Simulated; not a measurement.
# Cm2Te: the cost of one run

Computed with an electronic-structure code (DFT PBEsol, scalar-relativistic, plane waves, PAW, unless a step's input says otherwise).

4 further runs of the same task are left out: 4 that didn't finish.

## Step 1: The starting structure

It takes space group P-3m1 (No. 164, trigonal). The conventional cell has a = 4.324 Å, b = 4.324 Å, c = 6.975 Å, α = 90.00°, β = 90.00°, γ = 120.00°. Cm (site symmetry 3m) has 3 Te at 3.05 Å as nearest neighbours. Te (site symmetry -3m) is surrounded by 6 Cm at 3.05 Å.

Structure file:

```cif
data_structure
_symmetry_space_group_name_H-M 'P-3m1'
_symmetry_Int_Tables_number 164
_cell_length_a 4.3238
_cell_length_b 4.3238
_cell_length_c 6.9751
_cell_angle_alpha 90.000
_cell_angle_beta 90.000
_cell_angle_gamma 120.000
_cell_volume 112.93
loop_
_atom_site_label
_atom_site_type_symbol
_atom_site_symmetry_multiplicity
_atom_site_Wyckoff_symbol
_atom_site_fract_x
_atom_site_fract_y
_atom_site_fract_z
_atom_site_occupancy
Cm1 Cm 2 d 0.33333 0.66667 0.25200 1
Te1 Te 1 a 0.00000 0.00000 0.00000 1
```

The moments start at Cm 7.00 μB.

## Step 2: At the starting volume (PBEsol, 6×6×4 mesh)

input.yaml

```yaml
crystal:
  lattice:
    - [4.3237549649, 0.0, 0.0]
    - [-2.1618774824, 3.7444816393, 0.0]
    - [0.0, 0.0, 6.9751141414]
  atoms:
    - { symbol: Cm, position: [0.3333333333, 0.6666666667, 0.252], spin: 7.0 }
    - { symbol: Cm, position: [0.6666666667, 0.3333333333, 0.748], spin: 7.0 }
    - { symbol: Te, position: [0.0, 0.0, 0.0] }
basis:
  ecutwfc: 420
  ecutrho_ratio: 4
kpoints:
  mp_grid: { grid: [6, 6, 4] }
hamiltonian:
  xc: pbesol
scf:
  occupations: { method: gaussian, width: 0.05 }
output:
  forces: true
  stress: true
  eigenvalues: true
  populations: true
magnetization:
  spin_polarized: true
```

Command:

```
$ dft run input.yaml --threads 4 --pin off --max-ram 4096MiB --backend cpu --events-out ev --progress --plain --runs-dir out
```

**Question.** How long does this run take on 4 threads of Arm Neoverse V2, shared host, and how much memory does it need?

About 5.3 s, with a peak of 0.56 GiB.
